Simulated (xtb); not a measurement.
# One shape, several levels: triplet CH3FZn

Aim: a comparison of 3 runs (GFN2-xTB, GFN0-xTB, GFN1-xTB) of triplet CH3FZn. 

The results are computed with xtb 6.7.1.

6 further runs of the same task are left out: 6 set aside as unsound or not needed.

## Step 1: The system as given

CH3FZn has 6 atoms, charge 0, and is taken as a triplet. SMILES of the parent species: `[CH3][Zn][F]`. Geometry: a GFN2-xTB relaxation, a rough one for these elements and not checked as a minimum. That shape belongs to the parent species and isn't relaxed for this state.

Bond lengths: C1–Zn2 1.989 Å, Zn2–F3 1.719 Å, C1–H4 1.081 Å, C1–H5 1.082 Å, C1–H6 1.082 Å. Angles: C1–Zn2–F3 179.7°, Zn2–C1–H4 110.8°, Zn2–C1–H5 110.6°, Zn2–C1–H6 110.7°, H4–C1–H5 108.2°, H4–C1–H6 108.2°, H5–C1–H6 108.2°.

## Step 2: Energy and forces at GFN2-xTB (run 1)

input.xyz

```xyz
6

C      0.463790    -0.424080     0.424340
Zn    -0.753270     0.690760    -0.685950
F     -1.805740     1.647140    -1.651370
H      0.036390    -1.401890     0.598880
H      1.417250    -0.555310    -0.069440
H      0.641590     0.043370     1.383540
```

Started as:

```
$ xtb input.xyz -u 2 --json --grad > run.log 2> xtb.err
```

The log of the run:

```text
* xtb version 6.7.1
[...]
          :  # basis functions                  15          :
[...]
          :  # electrons                        16          :
[...]
          :  Hamiltonian                  GFN2-xTB          :
[...]
          :  net charge                          0          :
          :  unpaired electrons                  2          :
[...]
   *** convergence criteria satisfied after 12 iterations ***
[...]
         ::                     SUMMARY                     ::
         :::::::::::::::::::::::::::::::::::::::::::::::::::::
         :: total energy              -8.755937978221 Eh    ::
         :: gradient norm              0.142479039180 Eh/a0 ::
         :: HOMO-LUMO gap              3.838632468914 eV    ::
         ::.................................................::
         :: SCC energy                -8.816552025540 Eh    ::
         :: -> isotropic ES            0.048765827824 Eh    ::
         :: -> anisotropic ES          0.001491491465 Eh    ::
         :: -> anisotropic XC          0.003455300029 Eh    ::
         :: -> dispersion             -0.001693456433 Eh    ::
         :: repulsion energy           0.060614047320 Eh    ::
         :: add. restraining           0.000000000000 Eh    ::
         :: total charge               0.000000000338 e     ::
         :::::::::::::::::::::::::::::::::::::::::::::::::::::
[...]
         9        1.0000           -0.2135941              -5.8122 (HOMO)
        10                         -0.0725269              -1.9736 (LUMO)
[...]
     #   Z          covCN         q      C6AA      α(0)
     1   6 C        3.612    -0.179    24.580     7.158
     2  30 Zn       1.510     0.287   121.732    21.553
     3   9 F        0.675    -0.312    12.474     4.169
     4   1 H        0.926     0.068     2.112     2.272
     5   1 H        0.925     0.068     2.111     2.272
     6   1 H        0.925     0.068     2.109     2.271
[...]
     #   Z sym  total        # sym  WBO       # sym  WBO       # sym  WBO
 ---------------------------------------------------------------------------
     1   6 C    3.263 --     4 H    0.966     5 H    0.966     6 H    0.966
                             2 Zn   0.230     3 F    0.135
     2  30 Zn   1.150 --     3 F    0.851     1 C    0.230
     3   9 F    1.002 --     2 Zn   0.851     1 C    0.135
     4   1 H    0.995 --     1 C    0.966
     5   1 H    0.995 --     1 C    0.966
     6   1 H    0.995 --     1 C    0.966
 ---------------------------------------------------------------------------
[...]
molecular dipole:
                 x           y           z       tot (Debye)
 q only:        0.767      -0.697       0.703
   full:        1.035      -0.954       0.940       4.302
molecular quadrupole (traceless):
[...]
          | TOTAL ENERGY               -8.755937978221 Eh   |
          | GRADIENT NORM               0.142479039180 Eh/α |
          | HOMO-LUMO GAP               3.838632468914 eV   |
           -------------------------------------------------
[...]
```

Standard error:

```text
normal termination of xtb
```

Run time: 0.03 s. Hardware: 1 thread of Intel Xeon Platinum 8488C (Sapphire Rapids), shared host.

## Step 3: Energy and gradient at GFN0-xTB (run 2)

.CHRG

```
0
```

.UHF

```
2
```

struc.xyz

```xyz
6
start
C      0.463790    -0.424080     0.424340
Zn    -0.753270     0.690760    -0.685950
F     -1.805740     1.647140    -1.651370
H      0.036390    -1.401890     0.598880
H      1.417250    -0.555310    -0.069440
H      0.641590     0.043370     1.383540
```

Started as:

```
$ xtb struc.xyz --gfn 0 --json --grad > struc.out 2> xtb.err
```

The log of the run:

```text
* xtb version 6.7.1
[...]
          :  # basis functions                  18          :
[...]
          :  # electrons                        16          :
[...]
 Zeroth order Hamiltonian       ...        0 min,  0.000 sec ( 14.769%)
[...]
         ::                     SUMMARY                     ::
         :::::::::::::::::::::::::::::::::::::::::::::::::::::
         :: total energy              -8.314103406760 Eh    ::
         :: gradient norm              0.108197747486 Eh/a0 ::
         :: HOMO-LUMO gap              2.244667541076 eV    ::
         ::.................................................::
         :: H0 energy                 -8.344511972251 Eh    ::
         :: repulsion energy           0.071277597499 Eh    ::
         :: electrostat energy        -0.040115705892 Eh    ::
         :: -> Gsolv                   0.000000000000 Eh    ::
         ::    -> Gsasa                0.000000000000 Eh    ::
         ::    -> Gshift               0.000000000000 Eh    ::
         :: dispersion energy         -0.000753326117 Eh    ::
         :: short-range corr.         -0.000000000000 Eh    ::
         :: add. restraining           0.000000000000 Eh    ::
         :: total charge               0.000000000000 e     ::
         :::::::::::::::::::::::::::::::::::::::::::::::::::::
[...]
         9        1.0000           -0.2120306              -5.7696 (HOMO)
        10                         -0.1295406              -3.5250 (LUMO)
[...]
     #   Z          covCN         q      C6AA      α(0)
     1   6 C        3.612    -0.146    26.588     7.521
     2  30 Zn       1.510    -0.146   121.734    21.657
     3   9 F        0.675    -0.124    10.541     3.742
     4   1 H        0.926     0.138     1.473     1.898
     5   1 H        0.925     0.138     1.472     1.897
     6   1 H        0.925     0.138     1.473     1.898
[...]
     #   Z sym  total        # sym  WBO       # sym  WBO       # sym  WBO
 ---------------------------------------------------------------------------
     1   6 C    3.349 --     6 H    0.944     4 H    0.944     5 H    0.944
                             2 Zn   0.278     3 F    0.239
     2  30 Zn   1.236 --     3 F    0.689     1 C    0.278
     3   9 F    0.946 --     2 Zn   0.689     1 C    0.239
     4   1 H    1.042 --     1 C    0.944
     5   1 H    1.043 --     1 C    0.944
     6   1 H    1.045 --     1 C    0.944
 ---------------------------------------------------------------------------
[...]
          | TOTAL ENERGY               -8.314103406760 Eh   |
          | GRADIENT NORM               0.108197747486 Eh/α |
          | HOMO-LUMO GAP               2.244667541076 eV   |
           -------------------------------------------------
[...]
```

Standard error:

```text
normal termination of xtb
```

Wall time 0.03 s (1 thread of Intel Xeon Platinum 8488C (Sapphire Rapids), shared host).

## Step 4: Energy and gradient at GFN1-xTB (run 3)

xcontrol

```
$chrg 0
$spin 2
$end
```

in.coord

```
$coord angs
     0.4637900    -0.4240800     0.4243400  C
    -0.7532700     0.6907600    -0.6859500  Zn
    -1.8057400     1.6471400    -1.6513700  F
     0.0363900    -1.4018900     0.5988800  H
     1.4172500    -0.5553100    -0.0694400  H
     0.6415900     0.0433700     1.3835400  H
$end
```

Started as:

```
$ xtb in.coord --json --gfn 1 --grad --input xcontrol --parallel 1 > xtb.out
```

The log of the run:

```text
* xtb version 6.7.1
[...]
          :  # basis functions                  18          :
[...]
          :  # electrons                        16          :
[...]
          :  Hamiltonian                  GFN1-xTB          :
[...]
          :  net charge                          0          :
          :  unpaired electrons                  2          :
[...]
   *** convergence criteria satisfied after 11 iterations ***
[...]
         ::                     SUMMARY                     ::
         :::::::::::::::::::::::::::::::::::::::::::::::::::::
         :: total energy              -9.480900114231 Eh    ::
         :: gradient norm              0.125257686133 Eh/a0 ::
         :: HOMO-LUMO gap              2.588500555490 eV    ::
         ::.................................................::
         :: SCC energy                -9.541576451374 Eh    ::
         :: -> electrostatic           0.032871029622 Eh    ::
         :: repulsion energy           0.061717294920 Eh    ::
         :: dispersion energy         -0.001040957777 Eh    ::
         :: halogen bond corr.         0.000000000000 Eh    ::
         :: add. restraining           0.000000000000 Eh    ::
         :: total charge               0.000000000000 e     ::
         :::::::::::::::::::::::::::::::::::::::::::::::::::::
[...]
         9        1.0000           -0.2553304              -6.9479 (HOMO)
        10                         -0.1602048              -4.3594 (LUMO)
[...]
     #   Z sym  total        # sym  WBO       # sym  WBO       # sym  WBO
 ---------------------------------------------------------------------------
     1   6 C    3.311 --     4 H    0.965     6 H    0.965     5 H    0.965
                             2 Zn   0.265     3 F    0.151
     2  30 Zn   1.134 --     3 F    0.735     1 C    0.265
     3   9 F    0.900 --     2 Zn   0.735     1 C    0.151
     4   1 H    1.021 --     1 C    0.965
     5   1 H    1.021 --     1 C    0.965
     6   1 H    1.022 --     1 C    0.965
 ---------------------------------------------------------------------------
[...]
          | TOTAL ENERGY               -9.480900114231 Eh   |
          | GRADIENT NORM               0.125257686133 Eh/α |
          | HOMO-LUMO GAP               2.588500555490 eV   |
           -------------------------------------------------
[...]
```

Standard error:

```text
normal termination of xtb
```

Wall time 0.03 s (1 thread of Intel Xeon Platinum 8488C (Sapphire Rapids), shared host).

## Step 5: The series

```
run     level  energy (Eh)  dipole moment (D)  HOMO energy (eV)  LUMO energy (eV)  wall time
  1  GFN2-xTB    -8.755938               4.30             -5.81             -1.97     0.03 s
  2  GFN0-xTB    -8.314103               2.96             -5.77             -3.52     0.03 s
  3  GFN1-xTB    -9.480900               4.72             -6.95             -4.36     0.03 s
```

## Step 6: Results

```
                          quantity         value
               run 3: total energy   -9.48090 Eh
              run 3: dipole moment        4.72 D
run 3: HOMO energy (partly filled)      -6.95 eV
                run 3: LUMO energy      -4.36 eV
          run 3: dispersion energy  -2.73 kJ/mol
   run 3: largest force on an atom    5.592 eV/Å
```

**Reading.** The dipole moment (its size) runs from 2.96 D (GFN0-xTB) to 4.72 D (GFN1-xTB). Force-field and semi-empirical energies have zeros of their own, so their totals don't compare. All runs together took 0.09 s, the longest 0.03 s.
